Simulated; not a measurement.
A first try at a comparison of dispersion corrections of C2H5BO2, SMILES C=CB(O)O, using the program through its Python package.

`disp_c2h5bo2.py`
```python
'''Dispersion corrections for C2H5BO2.'''

import warnings

import dft

warnings.simplefilter('ignore', dft.DeckWarning)

system = (
    dft.Crystal.molecule()
    .atom('C', [1.6053, 0.3803, -0.3636])
    .atom('C', [0.6956, -0.4731, 0.113])
    .atom('B', [-0.8351, -0.1225, 0.1574])
    .atom('O', [-1.7843, -1.0967, 0.6898])
    .atom('O', [-1.3195, 1.1682, -0.329])
    .atom('H', [1.3236, 1.3584, -0.7426])
    .atom('H', [2.6536, 0.1, -0.377])
    .atom('H', [1.0164, -1.4417, 0.483])
    .atom('H', [-2.0601, -1.6336, -0.0956])
    .atom('H', [-1.2955, 1.7607, 0.4645])
)

calculation = system.basis(gaussian='def2-SVP')
for name in ['revpbe', 'b3lyp']:
    for correction in ('d3bj', 'd4'):
        report = calculation.functional(name, dispersion=correction).run(threads=1).report
        print(f'{name:8s} {correction:5s} total {report["free_energy_ev"]:.5f} eV, of which dispersion {1000 * report["dispersion"]["energy"]["ev"]:.2f} meV')
```

Running `python disp_c2h5bo2.py` prints:
```text
Traceback (most recent call last):
  File "disp_c2h5bo2.py", line 23, in <module>
    calculation = system.basis(gaussian='def2-SVP')
                  ^^^^^^^^^^^^
AttributeError: 'Crystal' object has no attribute 'basis'
```

Find the fault and give the corrected script.

The fault: settings are called on the crystal, without .calculation(). Mended:

```diff
--- before
+++ after
@@ -22,3 +22,3 @@
 
-calculation = system.basis(gaussian='def2-SVP')
+calculation = system.calculation().basis(gaussian='def2-SVP')
 for name in ['revpbe', 'b3lyp']:
```

With that change:

```console
$ python disp_c2h5bo2.py
revpbe   d3bj  total -6920.26689 eV, of which dispersion -432.33 meV
revpbe   d4    total -6920.38667 eV, of which dispersion -552.10 meV
b3lyp    d3bj  total -6922.43724 eV, of which dispersion -286.20 meV
b3lyp    d4    total -6922.41101 eV, of which dispersion -259.97 meV
```

Reading the output:
- Total energies depend on the basis set; only differences at equal settings carry meaning.
- The geometry is a force-field or estimated start, not a minimum of this method, and the basis set is short of its limit. D4 holds the three-body term, and d3bj doesn't.
- b3lyp holds the VWN-RPA fit, as in Gaussian; the form of ORCA and Turbomole is b3lyp5.
- Finished in 7.6 s on 1 thread of Arm Neoverse V2, with other jobs on the host, peak memory 0.24 GiB.
